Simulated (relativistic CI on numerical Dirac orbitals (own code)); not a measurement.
# Pa²⁺: one ion under different settings, part 2 of 2

How much do the settings matter for Pa²⁺? One ion, several inputs.

Calculated with an in-house relativistic CI code, version 3; Dirac-Coulomb-Breit CI, KLI orbitals optimised for each configuration. The steps go on from the part before.

### Step 6. Potential mixing 0.05

Settings of the run:

```ini
atom Pa  Z=91  charge=2  electrons=89
nucleus A=231  rms_radius_fm=5.6995
hamiltonian dirac-coulomb  breit=on  qed=on  c_scale=1
orbitals kli  potential=per-configuration
slater_scale 1
correlation none
mixing on
grid step=0.0125 r_max=107.9
scf mixing=0.05 start=green max_iterations=150 tolerance=2e-08 node_fill=0.05
configurations
  [Rn] 5f2 6d
  [Rn] 5f 6d2
  [Rn] 5f3
  [Rn] 6d3
  [Rn] 5f 7s2
end
```

Main fields:

```text
{
  "status": "converged",
  "levels [i, E_cm, J2, conf, term, w_term]": [
    [0, 0, 11, "5f2 6d", "4K", 0.7208],
    [1, 2946.2986, 9, "5f2 6d", "2H", 0.6287],
    [2, 3249.0754, 5, "5f2 6d", "4G", 0.7554],
    [3, 3941.0848, 13, "5f2 6d", "4K", 0.915],
    [4, 4093.9045, 9, "5f 6d2", "4I*", 0.594],
    [5, 4264.2174, 11, "5f2 6d", "2H", 0.4578],
    [6, 4413.7071, 9, "5f2 6d", "4I", 0.5784],
    [7, 5024.7966, 7, "5f2 6d", "4H", 0.7151],
    "... 22 more rows left out ..."
  ],
  "total_energy [Ha]": -27212.258343,
  "n_levels_all": 250,
  "overlap": 1.4265e-11,
  "scf_iterations": [24, 26, 20, 15, 22],
  "orbital_energies [Ha]": {"1s": -4135.5, "2s": -769.424, "2p1/2": -742.156, "2p3/2": -609.282, "3s": -193.898, "3p1/2": -181.387, "3p3/2": -150.87, "3d3/2": -130.794, "3d5/2": -124.567, "4s": -49.5722, "4p1/2": -43.9253, "4p3/2": -36.0142, "4d3/2": -26.9495, "4d5/2": -25.4881, "4f5/2": -13.5922, "4f7/2": -13.216, "5s": -11.2847, "5p1/2": -9.11733, "5p3/2": -7.294, "5d3/2": -4.11854, "5d5/2": -3.85123, "6s": -2.2444, "6p1/2": -1.62673, "6p3/2": -1.32931, "5f5/2": -0.670487, "5f7/2": -0.645128, "6d3/2": -0.646889, "6d5/2": -0.623801},
  "configurations [conf, odd, states, E_av_Ha, breit_Ha, qed_Ha]": [
    ["5f2 6d", 0, 910, -27273.59504, 36.09, 25.35],
    ["5f 6d2", 1, 630, -27273.58368, 36.09, 25.35],
    ["5f3", 1, 364, -27273.52616, 36.09, 25.35],
    ["6d3", 0, 120, -27273.48115, 36.1, 25.35],
    ["5f 7s2", 1, 14, -27273.55247, 36.1, 25.35]
  ],
  "scf_steps of the first configuration [iteration, E_Ha, residual, outer_eigenvalue_Ha]": [
    [1, -27232.73569, 2.83, -1.05],
    [2, -27239.38523, 2.58, -0.9873],
    [3, -27272.24579, 0.502, -0.5811],
    [4, -27271.89462, 0.611, -0.5703],
    [5, -27273.04859, 0.318, -0.61],
    [6, -27273.57508, 0.0817, -0.6672],
    [7, -27273.55034, 0.149, -0.6859],
    [8, -27273.58703, 0.0218, -0.6357],
    [9, -27273.59614, 0.0167, -0.6274],
    [10, -27273.59557, 0.0108, -0.6259],
    ["...", "...", "...", "..."],
    [15, -27273.59503, 7.7e-05, -0.6238],
    [16, -27273.59504, 3.61e-06, -0.6238],
    [17, -27273.59504, 3.84e-06, -0.6238],
    [18, -27273.59504, 5.54e-07, -0.6238],
    [19, -27273.59504, 1.86e-07, -0.6238],
    [20, -27273.59504, 1.76e-07, -0.6238],
    [21, -27273.59504, 1.28e-07, -0.6238],
    [22, -27273.59504, 1.16e-07, -0.6238],
    [23, -27273.59504, 1.02e-07, -0.6238],
    [24, -27273.59504, 1.46e-08, -0.6238]
  ]
}
```

It took 1.8 s on 1 thread, shared host.

### Step 7. Potential mixing 0.001

Changes to the settings of step 6:

```diff
@@ -8,3 +8,3 @@
 grid step=0.0125 r_max=107.9
-scf mixing=0.05 start=green max_iterations=150 tolerance=2e-08 node_fill=0.05
+scf mixing=0.001 start=green max_iterations=85 tolerance=2e-08 node_fill=0.05
 configurations
```

Main fields:

```text
{
  "status": "converged",
  "levels [i, E_cm, J2, conf, term, w_term]": [
    [0, 0, 11, "5f2 6d", "4K", 0.7208],
    [1, 2946.2985, 9, "5f2 6d", "2H", 0.6287],
    [2, 3249.0754, 5, "5f2 6d", "4G", 0.7554],
    [3, 3941.0847, 13, "5f2 6d", "4K", 0.915],
    [4, 4093.9086, 9, "5f 6d2", "4I*", 0.594],
    [5, 4264.2173, 11, "5f2 6d", "2H", 0.4578],
    [6, 4413.707, 9, "5f2 6d", "4I", 0.5784],
    [7, 5024.7966, 7, "5f2 6d", "4H", 0.7151],
    "... 22 more rows left out ..."
  ],
  "total_energy [Ha]": -27212.258343,
  "n_levels_all": 250,
  "overlap": 1.42631e-11,
  "scf_iterations": [48, 29, 26, 21, 32],
  "orbital_energies [Ha]": {"1s": -4135.5, "2s": -769.424, "2p1/2": -742.156, "2p3/2": -609.282, "3s": -193.898, "3p1/2": -181.387, "3p3/2": -150.87, "3d3/2": -130.794, "3d5/2": -124.567, "4s": -49.5722, "4p1/2": -43.9253, "4p3/2": -36.0142, "4d3/2": -26.9495, "4d5/2": -25.4881, "4f5/2": -13.5922, "4f7/2": -13.216, "5s": -11.2847, "5p1/2": -9.11733, "5p3/2": -7.294, "5d3/2": -4.11854, "5d5/2": -3.85123, "6s": -2.2444, "6p1/2": -1.62673, "6p3/2": -1.32931, "5f5/2": -0.670487, "5f7/2": -0.645128, "6d3/2": -0.646889, "6d5/2": -0.623801},
  "configurations [conf, odd, states, E_av_Ha, breit_Ha, qed_Ha]": [
    ["5f2 6d", 0, 910, -27273.59504, 36.09, 25.35],
    ["5f 6d2", 1, 630, -27273.58368, 36.09, 25.35],
    ["5f3", 1, 364, -27273.52616, 36.09, 25.35],
    ["6d3", 0, 120, -27273.48115, 36.1, 25.35],
    ["5f 7s2", 1, 14, -27273.55247, 36.1, 25.35]
  ],
  "scf_steps of the first configuration [iteration, E_Ha, residual, outer_eigenvalue_Ha]": [
    [1, -27232.73569, 2.83, -1.05],
    [2, -27232.87376, 2.82, -1.049],
    [3, -27272.0797, 0.522, -0.5802],
    [4, -27272.20102, 0.66, -0.6066],
    [5, -27272.26687, 0.63, -0.6009],
    [6, -27272.398, 0.534, -0.5933],
    [7, -27273.56226, 0.0876, -0.6791],
    [8, -27273.56301, 0.116, -0.6866],
    [9, -27273.55336, 0.134, -0.6941],
    [10, -27273.587, 0.0248, -0.6225],
    ["...", "...", "...", "..."],
    [39, -27273.59504, 1.73e-07, -0.6238],
    [40, -27273.59504, 1.73e-07, -0.6238],
    [41, -27273.59504, 1.35e-07, -0.6238],
    [42, -27273.59504, 1.3e-07, -0.6238],
    [43, -27273.59504, 4.21e-08, -0.6238],
    [44, -27273.59504, 4.51e-08, -0.6238],
    [45, -27273.59504, 4.38e-08, -0.6238],
    [46, -27273.59504, 4.43e-08, -0.6238],
    [47, -27273.59504, 4.4e-08, -0.6238],
    [48, -27273.59504, 2.01e-09, -0.6238]
  ]
}
```

Wall time 2.5 s (1 thread, shared host).

The value lies outside the usual range, yet the result is unchanged in this case.

### Step 8. Tolerance 0.01

Changes to the settings of step 7:

```diff
@@ -8,3 +8,3 @@
 grid step=0.0125 r_max=107.9
-scf mixing=0.001 start=green max_iterations=85 tolerance=2e-08 node_fill=0.05
+scf mixing=0.4 start=green max_iterations=96 tolerance=0.01 node_fill=0.05
 configurations
```

Main fields:

```text
{
  "status": "converged",
  "levels [i, E_cm, J2, conf, term, w_term]": [
    [0, 0, 11, "5f2 6d", "4K", 0.7203],
    [1, 2693.6941, 9, "5f 6d2", "4I*", 0.5923],
    [2, 3013.6726, 9, "5f2 6d", "2H", 0.622],
    [3, 3267.2379, 5, "5f2 6d", "4G", 0.7522],
    [4, 3991.4501, 13, "5f2 6d", "4K", 0.9144],
    [5, 4023.7192, 7, "5f 6d2", "4H*", 0.6771],
    [6, 4328.8404, 11, "5f2 6d", "2H", 0.4539],
    [7, 4472.5894, 9, "5f2 6d", "4I", 0.5688],
    "... 22 more rows left out ..."
  ],
  "total_energy [Ha]": -27212.250641,
  "n_levels_all": 250,
  "overlap": 1.43709e-11,
  "scf_iterations": [6, 6, 7, 6, 6],
  "orbital_energies [Ha]": {"1s": -4135.95, "2s": -769.452, "2p1/2": -742.232, "2p3/2": -609.305, "3s": -193.873, "3p1/2": -181.367, "3p3/2": -150.846, "3d3/2": -130.751, "3d5/2": -124.525, "4s": -49.5639, "4p1/2": -43.9185, "4p3/2": -36.0069, "4d3/2": -26.9394, "4d5/2": -25.4782, "4f5/2": -13.5812, "4f7/2": -13.2054, "5s": -11.2841, "5p1/2": -9.11737, "5p3/2": -7.2946, "5d3/2": -4.11992, "5d5/2": -3.85294, "6s": -2.25251, "6p1/2": -1.63571, "6p3/2": -1.33901, "5f5/2": -0.677398, "5f7/2": -0.652292, "6d3/2": -0.658197, "6d5/2": -0.635231},
  "configurations [conf, odd, states, E_av_Ha, breit_Ha, qed_Ha]": [
    ["5f2 6d", 0, 910, -27273.59247, 36.09, 25.35],
    ["5f 6d2", 1, 630, -27273.58333, 36.1, 25.35],
    ["5f3", 1, 364, -27273.52501, 36.09, 25.35],
    ["6d3", 0, 120, -27273.48073, 36.1, 25.35],
    ["5f 7s2", 1, 14, -27273.55156, 36.1, 25.35]
  ],
  "scf_steps of the first configuration [iteration, E_Ha, residual, outer_eigenvalue_Ha]": [
    [1, -27232.73569, 2.83, -1.05],
    [2, -27269.70443, 1.02, -0.6661],
    [3, -27273.21209, 0.347, -0.6082],
    [4, -27273.53671, 0.168, -0.6579],
    [5, -27273.5941, 0.052, -0.6599],
    [6, -27273.59247, 0.0085, -0.6352]
  ]
}
```

Wall time 1.1 s (1 thread, shared host).

This setting is unsound; the numbers are not properties of the ion.

### Step 9. The runs side by side

This closing draws on all 2 parts.

| setting | total energy less usual (Ha) | largest shift of a level among the lowest eight of both runs, same label and place (cm⁻¹) | SCF iterations | time | lowest level | kind of change |
| --- | --- | --- | --- | --- | --- | --- |
| usual | 0 | 0 | 67 | 1.9 s | 5f2 6d [5f5/2^2 6d3/2] J=11/2 | - |
| Breit term off, start potential previous | -36.1 | 423 | 55 | 1.5 s | 5f2 6d [5f5/2^2 6d3/2] J=11/2 | model term |
| iteration limit 20, node fill 0.5, speed-of-light factor 2 | 1.76e+03 | - | 63 | 1.7 s | 5f3 4I°9/2 | unphysical constant |
| Slater scale 0.5 | 0.0347 | 2070 | 67 | 1.5 s | 5f2 6d [5f5/2^2 6d3/2] J=11/2 | model term |
| potential mixing 0.05 | 0 | 0 | 107 | 1.8 s | 5f2 6d [5f5/2^2 6d3/2] J=11/2 | numerical |
| potential mixing 0.001 | 0 | 0 | 156 | 2.5 s | 5f2 6d [5f5/2^2 6d3/2] J=11/2 | extreme, harmless here |
| tolerance 0.01 | 0.0077 | 1400 | 31 | 1.1 s | 5f2 6d [5f5/2^2 6d3/2] J=11/2 | unsound |

### Step 10. Summary of results

```
                    quantity                          value
lowest level, usual settings  5f2 6d [5f5/2^2 6d3/2] J=11/2
                total energy                 -27212.2583 Ha
            first excitation                    2946.3 cm⁻¹
```

What this shows: The lowest level changes under «iteration limit 20, node fill 0.5, speed-of-light factor 2». Among the runs whose levels can be followed, they move most under «Slater scale 0.5» (model term), by up to 2070 cm⁻¹. No visible change in the result comes from «potential mixing 0.05» or «potential mixing 0.001». «Potential mixing 0.001» costs 156 SCF iterations against 67. Only the listed configurations are in the model. Near neutrality, missing correlation can shift configurations against each other by thousands of cm⁻¹.
